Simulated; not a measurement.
# C2H6BO: atomisation energy, by script

How much energy holds C2H6BO together? A script is to give an atomisation energy; the system is C2H6BO.

Program: an electronic-structure code through its Python package. Level of theory: r2SCAN0/cc-pVDZ. These are calculated values, not measurements.

## (1) The structure

Bond lengths: C1–B2 1.521 Å, B2–C3 1.568 Å, B2–O4 1.512 Å, C1–H5 1.156 Å, C1–H6 1.151 Å, C3–H7 1.074 Å, C3–H8 1.166 Å, C3–H9 1.163 Å, O4–H10 0.944 Å. Angles: C1–B2–C3 118.8°, C1–B2–O4 122.0°, C3–B2–O4 119.2°, B2–C1–H5 112.1°, B2–C1–H6 112.6°, H5–C1–H6 105.2°, B2–C3–H7 112.7°, B2–C3–H8 109.0°, B2–C3–H9 111.2°, H7–C3–H8 109.1°, H7–C3–H9 109.3°, H8–C3–H9 105.3°, B2–O4–H10 103.1°.

Input file c2h6bo.xyz:

```xyz
10

C    -1.33370    0.62380   -0.49240
B    -0.00640   -0.10760   -0.35830
C     0.35510   -0.77060    1.01610
O     0.97280   -0.20560   -1.50580
H    -1.49220    1.04400   -1.55750
H    -1.40910    1.53540    0.20600
H    -0.35210   -1.52180    1.31280
H     1.41380   -1.25390    0.93700
H     0.44460    0.02660    1.85780
H     1.49020    0.57850   -1.41280
```

## (2) The script

File c2h6bo_tae.py:

```python
"""Energy to split C2H6BO into its atoms."""

from collections import Counter

import dft as az


def energy_of(molecule, charge=0, unpaired=0):
    calc = (
        molecule.calculation()
        .basis(gaussian="cc-pVDZ")
        .functional("R2SCAN0")
        .scf(lower_state_search="standard")
    )
    if charge:
        calc = calc.charge(charge)
    if unpaired:
        calc = calc.spin("collinear", total=unpaired)
    report = calc.run().report
    if report["published_state_doubts"]:
        print("  doubts:", report["published_state_doubts"])
    return report["free_energy_ev"]


def main() -> None:
    system = az.Crystal.molecule_from_extxyz("c2h6bo.xyz")

    # Hund ground states
    unpaired = {"C": 2, "B": 1, "O": 2, "H": 1}
    counts = Counter(site.symbol for site in system.cartesian_sites)
    atom_energy = {s: energy_of(az.Crystal.molecule().atom(s, (0, 0, 0)), 0, unpaired[s]) for s in counts}
    whole = energy_of(system, 0, 1)
    for s, e in atom_energy.items():
        print(f"{s:2s} x{counts[s]}  {e:14.5f} eV")
    print(f"C2H6BO: {whole:.5f} eV")
    split = sum(counts[s] * e for s, e in atom_energy.items()) - whole
    print(f"atomisation energy (no zero-point term): {split:.3f} eV, {split / sum(counts.values()):.3f} eV an atom")


if __name__ == "__main__":
    main()
```

## (3) The calls as engine input

The package turns the script's settings into the engine's input (first run):

```yaml
crystal:
  periodic: [false, false, false]
  atoms:
    - { symbol: C, position_ang: [0.0, 0.0, 0.0] }
basis:
  gaussian:
    orbitals: cc-pVDZ
hamiltonian:
  xc: r2scan0
magnetization:
  spin_polarized: true
  initial_magnetization: 2.0
scf:
  lower_state_search: standard
```

## (4) Launch

On the command line:

```bash
python c2h6bo_tae.py
```

The program printed:

```text
C  x2     -1029.34840 eV
B  x1      -670.39476 eV
O  x1     -2041.70678 eV
H  x6       -13.58463 eV
C2H6BO: -4890.94803 eV
atomisation energy (no zero-point term): 38.642 eV, 3.864 eV an atom
```

It took 10 s on 1 thread of Arm Neoverse V1, shared host; peak memory 0.3 GiB.

## (5) What changed from run to run

The engine's inputs for some of the other runs:

Run 3, against run 1:

```diff
@@ -4 +4 @@
-    - { symbol: C, position_ang: [0.0, 0.0, 0.0] }
+    - { symbol: O, position_ang: [0.0, 0.0, 0.0] }
```

Run 4, against run 1:

```diff
@@ -4 +4 @@
-    - { symbol: C, position_ang: [0.0, 0.0, 0.0] }
+    - { symbol: H, position_ang: [0.0, 0.0, 0.0] }
@@ -12 +12 @@
-  initial_magnetization: 2.0
+  initial_magnetization: 1.0
```

Run 5, against run 1:

```diff
@@ -4 +4,10 @@
-    - { symbol: C, position_ang: [0.0, 0.0, 0.0] }
+    - { symbol: C, position_ang: [-1.3337, 0.6238, -0.4924] }
+    - { symbol: B, position_ang: [-0.0064, -0.1076, -0.3583] }
+    - { symbol: C, position_ang: [0.3551, -0.7706, 1.0161] }
+    - { symbol: O, position_ang: [0.9728, -0.2056, -1.5058] }
+    - { symbol: H, position_ang: [-1.4922, 1.044, -1.5575] }
+    - { symbol: H, position_ang: [-1.4091, 1.5354, 0.206] }
+    - { symbol: H, position_ang: [-0.3521, -1.5218, 1.3128] }
+    - { symbol: H, position_ang: [1.4138, -1.2539, 0.937] }
+    - { symbol: H, position_ang: [0.4446, 0.0266, 1.8578] }
+    - { symbol: H, position_ang: [1.4902, 0.5785, -1.4128] }
@@ -12 +21 @@
-  initial_magnetization: 2.0
+  initial_magnetization: 1.0
```

## (6) What each run gave

From the records of these 5 runs:

| run | system | unpaired or total moment | energy (eV) | <S²> | SCF cycles | CPU time (s) |
| --- | --- | --- | --- | --- | --- | --- |
| 1 | C | 2 | -1029.3484 | 2.00 | 11 | 0.42 |
| 2 | B | 1 | -670.3948 | 0.76 | 17 | 0.48 |
| 3 | O | 2 | -2041.7068 | 2.00 | 11 | 0.44 |
| 4 | H | 1 | -13.5846 | 0.75 | 6 | 0.29 |
| 5 | C2H6BO | 1 | -4890.9480 | 0.76 | 19 | 8 |

Totals carry meaning only in balanced differences at one level of theory.

## (7) Results

| quantity | value |
| --- | --- |
| atomisation energy, no zero point | 38.642 eV |
| runs compared | 5 |

**Reading.** Zero-point motion and spin-orbit terms of the atoms are left out, and both would lower it. 38.642 eV from the electronic energies, without the zero-point term. What to keep in mind:
- The geometry is a force-field or estimated start, not a minimum of this method, and the basis set is short of its limit. All parts are taken at fixed geometry, without zero-point energy.
- The species is open-shell (spin multiplicity 2).
